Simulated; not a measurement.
# Cs2NaB6: properties of a relaxed candidate

The task, for Cs2NaB6: compute bands, density of states and charges.

Method: DFT PBE, scalar-relativistic, plane waves, PAW.

1 further run of the same task is left out (it didn't finish).

## (1) Starting point

The structure is hexagonal, space group P6/mmm (No. 191). The conventional cell has a = 5.521 Å, b = 5.521 Å, c = 6.476 Å, α = 90.00°, β = 90.00°, γ = 120.00°. Cs (site symmetry -6m2) has 3 Cs at 3.19 Å and 6 B at 3.40 Å as nearest neighbours. Around Na (site symmetry 6/mmm) lie 6 B at 2.16 Å. Around B (site symmetry mm2) lie 4 B at 1.77 to 2.16 Å and 1 Na at 2.16 Å.

As a file:

```cif
data_structure
_symmetry_space_group_name_H-M 'P6/mmm'
_symmetry_Int_Tables_number 191
_cell_length_a 5.5208
_cell_length_b 5.5208
_cell_length_c 6.4761
_cell_angle_alpha 90.000
_cell_angle_beta 90.000
_cell_angle_gamma 120.000
_cell_volume 170.94
loop_
_atom_site_label
_atom_site_type_symbol
_atom_site_symmetry_multiplicity
_atom_site_Wyckoff_symbol
_atom_site_fract_x
_atom_site_fract_y
_atom_site_fract_z
_atom_site_occupancy
Cs1 Cs 2 d 0.33333 0.66667 0.50000 1
Na1 Na 1 a 0.00000 0.00000 0.00000 1
B1 B 6 l 0.77378 0.54757 0.00000 1
```

It is the end of an earlier relaxation with the same method, from a generated guess; it is a trial structure. At a tolerance of 0.05 Å it has space group P6/mmm (No. 191); it has 18.99 Å³/atom, an uncorrected energy of +1.22 eV/atom over the elements.

## (2) Electronic structure at the relaxed geometry

input.yaml reads:

```yaml
crystal:
  lattice:
    - [5.5207848795, 0.0, 0.0]
    - [-2.7603924397, 4.7811399545, 0.0]
    - [0.0, 0.0, 6.4761494499]
  atoms:
    - { symbol: Cs, position: [0.3333333333, 0.6666666667, 0.5] }
    - { symbol: Cs, position: [0.6666666667, 0.3333333333, 0.5] }
    - { symbol: Na, position: [0.0, 0.0, 0.0] }
    - { symbol: B, position: [0.7737839771, 0.5475679541, 0.0] }
    - { symbol: B, position: [0.4524320459, 0.2262160229, 0.0] }
    - { symbol: B, position: [0.7737839771, 0.2262160229, 0.0] }
    - { symbol: B, position: [0.2262160229, 0.4524320459, 0.0] }
    - { symbol: B, position: [0.5475679541, 0.7737839771, 0.0] }
    - { symbol: B, position: [0.2262160229, 0.7737839771, 0.0] }
basis:
  ecutwfc: 420
kpoints:
  mp_grid: { grid: [12, 12, 6] }
  band_path:
    path:
      - [[0.0, 0.0, 0.0], [0.5, 0.0, 0.0], [0.33333333, 0.33333333, 0.0], [0.0, 0.0, 0.0], [0.0, 0.0, 0.5], [0.5, 0.0, 0.5], [0.33333333, 0.33333333, 0.5], [0.0, 0.0, 0.5]]
      - [[0.5, 0.0, 0.5], [0.5, 0.0, 0.0]]
      - [[0.33333333, 0.33333333, 0.5], [0.33333333, 0.33333333, 0.0]]
    npoints: 14
hamiltonian:
  xc: pbe
scf:
  occupations: { method: gaussian, width: 0.1 }
  n_extra_bands: 22
output:
  forces: true
  stress: true
  eigenvalues: true
  populations: true
  dos: { projected: true, de: 0.02, nscf_kmesh: { grid: [15, 15, 8] } }
  bader: true
  write_density: true
  write_potential: true
  elf: true
  volumetric_format: npy
```

Command:

```sh
$ dft run input.yaml --threads 1 --pin off --max-ram 2560MiB --backend cpu --events-out ev --progress --plain --runs-dir out
```

What it wrote:

```text
Warning: RAYON_NUM_THREADS=1 ignored (pool sized by the plan → 1); use --threads N
scf.n_extra_bands = 22 over 23 filled bands (N_el = 45.0): the run solves 45 bands
Engine: dft, x86_64-unknown-linux-gnu
Pseudopotentials: kind: paw
Pseudopotential: Cs, paw, valence charge 9, recommended cutoff 420 eV (normal), Cs.paw
Pseudopotential: Na, paw, valence charge 9, recommended cutoff 420 eV (normal), Na.paw
Pseudopotential: B, paw, valence charge 3, recommended cutoff 420 eV (normal), B.paw
Functional definition: PBE
  parameter kappa = 0.804
  parameter beta = 0.06672455060314922
  exchange = pbe_x(kappa = kappa, mu = beta*pi^2/3)
  correlation = pbe_c(beta = beta)
Crystal: 9 atoms, lattice volume = 170.942 Å³
Basis set: ecut = 420 eV, 3387 PW (Γ), exchange–correlation on 80×80×90 points (8 copies of the dense FFT grid, shifted against one another)
Bands: 45, of which v1, the nominal top of the filled ones, is band 23 counted from 1 (22 counted from 0)
Symmetry: 24 space group operations
Space group: P6/mmm (ITA 191), of the structure as read, at distance tolerance 5.5e-5 Å
k-points: 76 of 864
Non-local potential: Cs, projectors of the file, l = 0: 3, l = 1: 2, l = 2: 2, l = 3: 2
Non-local potential: Na, projectors of the file, l = 0: 3, l = 1: 2, l = 2: 1
Non-local potential: B, projectors of the file, l = 0: 2, l = 1: 2, l = 2: 1
PAW form: soft (Blöchl's): semilocal exchange-correlation on the pseudo side does not see the compensation charge
PAW one-centre angular grid: Cs, 194 points (default); XC on 64 Gauss nodes
PAW one-centre angular grid: Na, 110 points (default); XC on 64 Gauss nodes
PAW one-centre angular grid: B, 110 points (default); XC on 64 Gauss nodes
Initial density: superposition of atomic densities (neutral atoms: chi_scale 0, normalization atom), corrected by the library's trained network
Initial wavefunctions: pseudopotential atomic-orbital guess
Functional: x = pbe(κ = 0.804, μ = 0.2195149727645171), c = pbe(β = 0.06672455060314922)
SCF iter   1: F=—  HF=-13752.511215 eV  |F-HF|=—  |Δ(HF+E_count)|=         —  Δρ=5.54e-3  dr2=2.12e-1  ethr=1.77e-3  ⟨swp⟩=9.0  Hψ=19573  notcnv=0  defer=357
preconditioner: auto → Kerker (q_TF=auto, 2.184 Å⁻¹)  [metal: Δε(μ)=0.034 eV  Ē_g=11.576 eV  σ=0.100 eV  W_gap=0.19  n_scr=22 (ndim 8)  ℏωp=16.3 eV  f_vac=0.001  D(μ)=2.13/eV (n_scr^D=8)]
SCF iter   2: F=—  HF=-13752.498705 eV  |F-HF|=—  |Δ(HF+E_count)|=   1.25e-2  Δρ=3.78e-3  dr2=1.22e-1  ethr=4.72e-4  ⟨swp⟩=1.0  Hψ=4028  notcnv=0  defer=410
SCF iter   3: F=—  HF=-13752.483033 eV  |F-HF|=—  |Δ(HF+E_count)|=   1.57e-2  Δρ=1.31e-3  dr2=1.53e-2  ethr=2.71e-4  ⟨swp⟩=1.9  Hψ=2477  notcnv=0  defer=410
SCF iter   4: F=—  HF=-13752.482507 eV  |F-HF|=—  |Δ(HF+E_count)|=   5.27e-4  Δρ=2.74e-4  dr2=1.63e-4  ethr=3.40e-5  ⟨swp⟩=2.4  Hψ=3981  notcnv=0  defer=683
SCF iter   5: F=—  HF=-13752.482647 eV  |F-HF|=—  |Δ(HF+E_count)|=   1.40e-4  Δρ=1.05e-4  dr2=2.78e-5  ethr=3.63e-7  ⟨swp⟩=2.0  Hψ=3980  notcnv=0  defer=683
SCF iter   6: F=—  HF=-13752.482603 eV  |F-HF|=—  |Δ(HF+E_count)|=   4.33e-5  Δρ=5.54e-5  dr2=7.58e-6  ethr=6.17e-8  ⟨swp⟩=2.0  Hψ=4593  notcnv=0  defer=1062
SCF iter   7: F=—  HF=-13752.482606 eV  |F-HF|=—  |Δ(HF+E_count)|=   3.02e-6  Δρ=2.03e-5  dr2=2.29e-6  ethr=1.68e-8  ⟨swp⟩=2.0  Hψ=3840  notcnv=0  defer=1062
SCF iter   8: F=—  HF=-13752.482607 eV  |F-HF|=—  |Δ(HF+E_count)|=   5.55e-7  Δρ=5.66e-6  dr2=1.10e-7  ethr=5.08e-9  ⟨swp⟩=2.0  Hψ=3492  notcnv=0  defer=1062
SCF iter   9: F=-13752.482607 eV  HF=-13752.482607 eV  |F-HF|=8.43e-9  |Δ(HF+E_count)|=   3.53e-8  Δρ=1.59e-6  dr2=8.79e-9  ethr=2.22e-10  ⟨swp⟩=18.7  Hψ=26500  notcnv=0
SCF 1 converged in 9 iterations: F = -13752.482607 eV  dr2 = 8.79e-9
NSCF: frozen V_eff on 129 k-points
NSCF: frozen V_eff on 135 k-points
SCF converged after 9 iterations
Free energy (F): -13752.482607 eV
Harris-Foulkes:  -13752.482607 eV  (|F-HF|=8.43e-9)
Internal energy: -13752.470787 eV  (E = F + TS)
E sigma→0 (E₀):  -13752.476697 eV
Entropy (-TS):   -0.011819 eV (-1.313 meV/atom)
Fermi energy:    7.057580 eV
--- Per-component energies (eV) ---
  E_band       = -253.011200
  E_kinetic    = 671.340483
  E_local      = -2252.879874  (includes V_loc(G=0)·N_el)
  E_nonlocal   = 250.615530
  E_hartree    = 846.985150
  E_xc         = -572.315997
  E_vxc        = -521.607222  (∫ρ·V_xc dr)
  E_paw        = -10866.552453  (= ΣΔE_a)
  E_vpaw       = -94.450876  (= ΣTr[D̂ρ^β])
  E_aug_tail   = -0.000022  (compensation charges beyond the density's cutoff)
  E_ewald      = -1829.663605
  E_smearing   = -0.011819  (= −TS)
  E_closure    = -0.000000  (closes the sum)
  Σ components = -13752.482607   (vs F -13752.482607, Δ=0.00e0)
--- Forces (eV/Å), atoms counted from 1 ---
  atom   1  Cs     0.00000000     0.00000000     0.00000000
  atom   2  Cs     0.00000000    -0.00000000     0.00000000
  atom   3  Na     0.00000000     0.00000000     0.00000000
  atom   4  B     -0.00000000    -0.00792523     0.00000000
  atom   5  B      0.00686345     0.00396261     0.00000000
  atom   6  B     -0.00686345     0.00396261     0.00000000
  atom   7  B      0.00000000     0.00792523     0.00000000
  atom   8  B     -0.00686345    -0.00396261     0.00000000
  atom   9  B      0.00686345    -0.00396261     0.00000000
  max |Σ_I F_I| component: 6.51e-17 eV/Å
--- Stress (GPa, compression-positive) ---
        0.015519      -0.000000       0.000000
       -0.000000       0.015519       0.000000
        0.000000       0.000000      -0.002834
  P = ⅓ Tr σ = 0.0094 GPa (0.094 kbar)
--- Band table (eV; the first three rows and the last of 76) ---
  k-point 0: bands = ["-44.2057", "-17.0867", "-16.2778", "-16.2778", "-16.1202", "-15.9254", "-5.2262", "-4.8875", "-4.8875", "-3.8414", "-2.6311", "-2.5137", "-2.3789", "-2.3789", "0.1962", "0.1962", "2.1662", "2.4671", "2.4671", "3.5383", "6.8521", "7.3006", "7.6962", "7.6962", "8.0677", "8.0677", "9.2042", "9.2042", "10.2430", "10.4664", "10.6134", "10.6134", "11.2713", "11.2713", "11.4569", "11.7242", "12.4999", "12.4999", "12.8175", "12.8175", "13.7484", "14.0332", "14.0332", "14.6157", "15.6440"]
  k-point 1: bands = ["-44.2057", "-17.0865", "-16.2778", "-16.2778", "-16.1202", "-15.9253", "-5.3400", "-4.8855", "-4.8855", "-3.6474", "-2.9343", "-2.3774", "-2.3774", "-2.1636", "0.1787", "0.1787", "2.1727", "2.4515", "2.4515", "3.2520", "6.6235", "7.3347", "7.9039", "7.9039", "8.1376", "8.1376", "9.1984", "9.1984", "10.2445", "10.6585", "10.6922", "10.6922", "11.2169", "11.2169", "11.8639", "11.9281", "11.9399", "11.9399", "12.8207", "12.8207", "13.6176", "13.6176", "13.8102", "14.8579", "15.6306"]
  k-point 2: bands = ["-44.2057", "-17.0861", "-16.2778", "-16.2778", "-16.1201", "-15.9250", "-5.5153", "-4.8816", "-4.8816", "-3.2973", "-3.1712", "-2.3743", "-2.3743", "-1.8284", "0.1441", "0.1441", "2.1887", "2.4210", "2.4210", "2.7241", "6.2106", "7.3286", "8.2862", "8.2862", "8.4896", "8.4896", "9.1709", "9.1709", "10.2475", "10.5656", "10.5656", "10.9486", "10.9486", "11.2006", "11.4732", "11.4732", "12.2411", "12.6768", "12.7900", "12.7900", "12.8157", "12.8157", "14.0697", "15.5226", "15.5814"]
  k-point 75: bands = ["-44.2057", "-16.5508", "-16.5508", "-16.2795", "-16.2795", "-16.1201", "-5.2848", "-4.6092", "-4.6092", "-3.5709", "-3.5709", "-2.5790", "-2.5790", "-1.6111", "-0.9947", "1.8851", "1.8851", "3.1256", "3.8418", "3.8418", "5.6927", "5.6927", "5.8785", "7.8965", "8.0158", "8.5688", "8.5688", "8.6637", "9.4376", "9.4376", "10.4193", "10.4193", "10.9168", "10.9168", "12.5523", "12.5670", "12.5670", "12.6438", "13.1535", "13.4442", "14.8084", "14.8084", "15.1535", "15.5513", "15.7055"]
--- Löwdin populations: 9 sites ---
  site symbol       q [e]
     0     Cs      8.0894
     1     Cs      8.0894
     2     Na      8.2029
     3      B      3.3430
     4      B      3.3430
     5      B      3.3430
     6      B      3.3430
     7      B      3.3430
     8      B      3.3430
  spilling = 0.012446 (of n_electrons = 45.000000)
--- Bader charges: 9 sites ---
  site symbol  charge [e]  shift [e]
     0     Cs      0.5989     0.0000
     1     Cs      0.5989     0.0000
     2     Na      0.7216     0.0012
     3      B     -0.3199     0.0002
     4      B     -0.3199     0.0002
     5      B     -0.3199     0.0002
     6      B     -0.3199     0.0002
     7      B     -0.3199     0.0002
     8      B     -0.3199     0.0002
  estimated error of the sums over rays = 4.1e-4 e
```

It took 4.4 min on 1 thread of Intel Xeon at 2.70GHz, shared host; peak memory 0.92 GiB.

Site by site:

```csv
atom,Löwdin electrons,Bader charge (e),Bader volume (Å³)
Cs1,8.09,+0.60,35.5
Cs2,8.09,+0.60,35.5
Na3,8.20,+0.72,7.7
B4,3.34,-0.32,15.4
B5,3.34,-0.32,15.4
B6,3.34,-0.32,15.4
B7,3.34,-0.32,15.4
B8,3.34,-0.32,15.4
B9,3.34,-0.32,15.4
```

The Löwdin counts miss 0.56 of the 45 electrons, which the atomic orbitals do not span, so they are no charges.

From bands.tsv, the levels nearest the Fermi level at the path's corners, in eV from the Fermi level:

```
point  band 20  band 21  band 22  band 23  band 24  band 25  band 26  band 27
    Γ    -3.52    -0.20     0.24     0.64     0.64     1.01     1.01     2.15
    M    -2.41    -2.21    -1.53    -0.56     0.02     0.50     1.04     1.80
    K    -2.38    -1.52    -1.37    -1.37     0.05     1.03     1.41     1.41
    Γ    -3.52    -0.20     0.24     0.64     0.64     1.01     1.01     2.15
    A    -4.59    -1.04     0.25     1.31     1.31     2.09     2.09     2.10
    L    -2.80    -2.39    -1.58    -0.36     0.39     1.11     1.72     1.91
    H    -3.22    -1.36    -1.36    -1.18     0.84     0.96     1.51     1.51
    A    -4.59    -1.04     0.25     1.31     1.31     2.09     2.09     2.10
    L    -2.80    -2.39    -1.58    -0.36     0.39     1.11     1.72     1.91
    M    -2.41    -2.21    -1.53    -0.56     0.02     0.50     1.04     1.80
    H    -3.22    -1.36    -1.36    -1.18     0.84     0.96     1.51     1.51
    K    -2.38    -1.52    -1.37    -1.37     0.05     1.03     1.41     1.41
```

States per cell in windows of 1 eV, from dos.tsv and pdos.tsv (zero at the Fermi level):

| from | to | total | Cs 6s | B 2s | B 2p |
| --- | --- | --- | --- | --- | --- |
| -8 | -7 | 1.82 | 0.00 | 0.60 | 1.14 |
| -7 | -6 | 1.75 | 0.00 | 0.53 | 1.15 |
| -6 | -5 | 1.49 | 0.01 | 0.34 | 1.05 |
| -5 | -4 | 1.65 | 0.02 | 0.37 | 1.19 |
| -4 | -3 | 3.91 | 0.04 | 0.47 | 3.20 |
| -3 | -2 | 2.22 | 0.01 | 0.21 | 1.90 |
| -2 | -1 | 1.92 | 0.01 | 0.28 | 1.50 |
| -1 | 0 | 2.22 | 0.08 | 0.29 | 1.54 |
| 0 | 1 | 3.74 | 0.40 | 0.34 | 1.79 |
| 1 | 2 | 5.27 | 0.23 | 1.24 | 2.82 |
| 2 | 3 | 6.70 | 0.33 | 0.61 | 2.38 |
| 3 | 4 | 4.96 | 0.33 | 0.25 | 1.47 |
| 4 | 5 | 4.61 | 0.37 | 0.18 | 1.20 |
| 5 | 6 | 5.41 | 0.34 | 0.56 | 1.49 |

A further 28 or so states lie below the table's range.

Density in a lattice plane of the grid's cell (edges 5.52 and 5.52 Å, at 0.000 of the third edge), which holds Na and B.

Ten even steps from '0' (0.24 e/Å³) to '9' (20.81 e/Å³):
```
630000000000000000000136
100000000000000000000012
000000000000000000000000
000000000000000000000000
000000000000000000000000
000000000000000000000000
000000000000000000000000
000000000000000000000000
000000000000000000000000
000000000000000000000000
000000000000000000000000
000000000000000000000000
000000000000000000000000
000000000000000000000000
000000000000000000000000
000000000000000000000000
000000000000000000000000
121000000000000000000000
663100000000000000000003
973000000000000000000037
```
Columns run along the first of these edges and rows up along the second, over one cell in 24 and 20 even steps from the bottom left corner. Atoms in the plane (fractional): Na at (0.00, 0.00), B at (0.77, 0.55), B at (0.45, 0.23), B at (0.77, 0.23), B at (0.23, 0.45), B at (0.55, 0.77), B at (0.23, 0.77).

ELF in the same plane.

Values, 12 rows by 12 columns:
```
0.53 0.22 0.45 0.81 0.72 0.49 0.47 0.71 0.82 0.46 0.18 0.56
0.10 0.45 0.58 0.14 0.38 0.66 0.34 0.14 0.62 0.47 0.08 0.18
0.74 0.81 0.14 0.02 0.74 0.74 0.03 0.13 0.81 0.74 0.47 0.46
0.87 0.72 0.38 0.74 0.84 0.75 0.34 0.70 0.88 0.81 0.62 0.82
0.63 0.49 0.66 0.74 0.75 0.66 0.47 0.63 0.70 0.13 0.14 0.71
0.30 0.47 0.34 0.03 0.34 0.47 0.30 0.47 0.34 0.03 0.34 0.47
0.63 0.71 0.14 0.13 0.70 0.63 0.47 0.66 0.75 0.74 0.66 0.49
0.87 0.82 0.62 0.81 0.88 0.70 0.34 0.75 0.84 0.74 0.38 0.72
0.74 0.46 0.47 0.74 0.81 0.13 0.03 0.74 0.74 0.02 0.14 0.81
0.10 0.18 0.08 0.47 0.62 0.14 0.34 0.66 0.38 0.14 0.58 0.45
0.53 0.56 0.18 0.46 0.82 0.71 0.47 0.49 0.72 0.81 0.45 0.22
0.16 0.53 0.10 0.74 0.87 0.63 0.30 0.63 0.87 0.74 0.10 0.53
```
Columns run along the first of these edges and rows up along the second, over one cell in 12 and 12 even steps from the bottom left corner. Atoms in the plane (fractional): Na at (0.00, 0.00), B at (0.77, 0.55), B at (0.45, 0.23), B at (0.77, 0.23), B at (0.23, 0.45), B at (0.55, 0.77), B at (0.23, 0.77).

Both are smooth fields of the valence electrons: close to the nuclei they are not physical.

Outside the cores ELF peaks at 0.89 on the B–B line, 1.1 Å from B.

## (3) The same system, input altered

input.yaml reads:

```yaml
crystal:
  lattice:
    - [5.5207848795, 0.0, 0.0]
    - [-2.7603924397, 4.7811399545, 0.0]
    - [0.0, 0.0, 6.4761494499]
  atoms:
    - { symbol: Cs, position: [0.3333333333, 0.6666666667, 0.5] }
    - { symbol: Cs, position: [0.6666666667, 0.3333333333, 0.5] }
    - { symbol: Na, position: [0.0, 0.0, 0.0] }
    - { symbol: B, position: [0.7737839771, 0.5475679541, 0.0] }
    - { symbol: B, position: [0.4524320459, 0.2262160229, 0.0] }
    - { symbol: B, position: [0.7737839771, 0.2262160229, 0.0] }
    - { symbol: B, position: [0.2262160229, 0.4524320459, 0.0] }
    - { symbol: B, position: [0.5475679541, 0.7737839771, 0.0] }
    - { symbol: B, position: [0.2262160229, 0.7737839771, 0.0] }
basis:
  ecutwfc: 420
kpoints:
  mp_grid: { grid: [6, 6, 3], shift: [0.5, 0.5, 0.5] }
hamiltonian:
  xc: pbe
scf:
  occupations: { method: gaussian, width: 0.1 }
output:
  forces: true
  eigenvalues: true
  stress: true
total_charge: 1
```

Command:

```sh
$ dft run input.yaml --threads 1 --pin off --max-ram 2560MiB --backend cpu --events-out ev --progress --plain --runs-dir out
```

What it wrote (excerpt; [...] marks lines left out):

```text
Warning: crystal.symmetry: narrowed to the stabiliser of the k-point mesh — unitary ops 24 → 8; excluded 16 operations that carry a point of the 6×6×3 mesh (shift [0.5, 0.5, 0.5]) off the mesh (the run samples exactly the mesh kpoints.mp_grid names, as under crystal.symmetry.detect: [...]
Warning: RAYON_NUM_THREADS=1 ignored (pool sized by the plan → 1); use --threads N
[...]
[... 5 set-up lines as earlier in the session ...]
[...]
Crystal: 9 atoms, lattice volume = 170.942 Å³
Basis set: ecut = 420 eV, 3387 PW (Γ), exchange–correlation on 80×80×90 points (8 copies of the dense FFT grid, shifted against one another)
Bands: 31, of which v1, the nominal top of the filled ones, is band 22 counted from 1 (21 counted from 0)
Symmetry: 8 space group operations
k-points: 24 of 108
[...]
SCF iter  10: F=-13759.310725 eV  HF=-13759.310725 eV  |F-HF|=8.36e-8  |Δ(HF+E_count)|=   7.76e-7  Δρ=2.68e-6  dr2=1.60e-8  ethr=2.27e-10  ⟨swp⟩=11.9  Hψ=3626  notcnv=0
[...]
SCF converged after 10 iterations
Free energy (F): -13759.310725 eV
[...]
E sigma→0 (E₀):  -13759.304464 eV
Entropy (-TS):   -0.012521 eV (-1.391 meV/atom)
Fermi energy:    6.603877 eV
[...]
--- Forces (eV/Å), atoms counted from 1 ---
  atom   1  Cs     0.00058588    -0.00033826     0.00000000
  atom   2  Cs    -0.00058588     0.00033826     0.00000000
  atom   3  Na     0.00000000     0.00000000     0.00000000
  atom   4  B      0.00992383    -0.36871824     0.00000000
  atom   5  B      0.32428128     0.17576483     0.00000000
  atom   6  B     -0.28193023     0.16277249     0.00000000
  atom   7  B     -0.00992383     0.36871824     0.00000000
  atom   8  B     -0.32428128    -0.17576483     0.00000000
[...]
--- Stress (GPa, compression-positive) ---
        3.873053      -0.265113       0.000000
       -0.265113       3.566927       0.000000
        0.000000       0.000000       6.476263
  P = ⅓ Tr σ = 4.6387 GPa (46.387 kbar)
--- Band table (eV; the first three rows and the last of 24) ---
[...]
```

Run time: 15 s. Hardware: 1 thread of Intel Xeon at 2.70GHz, shared host; peak memory 0.48 GiB.

## (4) A look at that input

The program finished normally, with warnings (symmetry narrowed by mesh). Its log warns: «crystal.symmetry: narrowed to the stabiliser of the k-point mesh — unitary ops 24 → 8; excluded 16 operations that carry a point of the 6×6×3 mesh (shift [0.5, 0.5 ...»

Look at the input: total_charge is 1. The typed charge changes the electron count, so this is no longer the system that was meant.

The way back: delete total_charge (the default then holds).

| run | ending | energy change | pressure (GPa) | gap (eV) | force (eV/Å) | cycles | time |
| --- | --- | --- | --- | --- | --- | --- | --- |
| step 2 | converged | - | 0.0 | 0.00 | 0.01 | 9 | 4.4 min |
| altered | converged | not comparable | 4.6 | 0.00 | 0.37 | 10 | 15 s |

Total energies don't compare across a change of charge; the pressure goes from 0.0 to 4.6 GPa and the largest force goes from 0.01 to 0.37 eV/Å. The k-point mesh changed too.

## (5) Results

| quantity | value |
| --- | --- |
| gap | none (metal) |
| states at the Fermi level | 1.75 per eV per cell |
| Bader charges | Cs +0.60, Na +0.72, B -0.32 e |

In words: It comes out metallic. Of the projected weight within 0.25 eV of the Fermi level, the largest part is B 2p (76 %). The projections leave out shells that the potentials don't hold, such as empty d states. Bader charges reach 0.7 e, so charge transfer in this metal is strong.
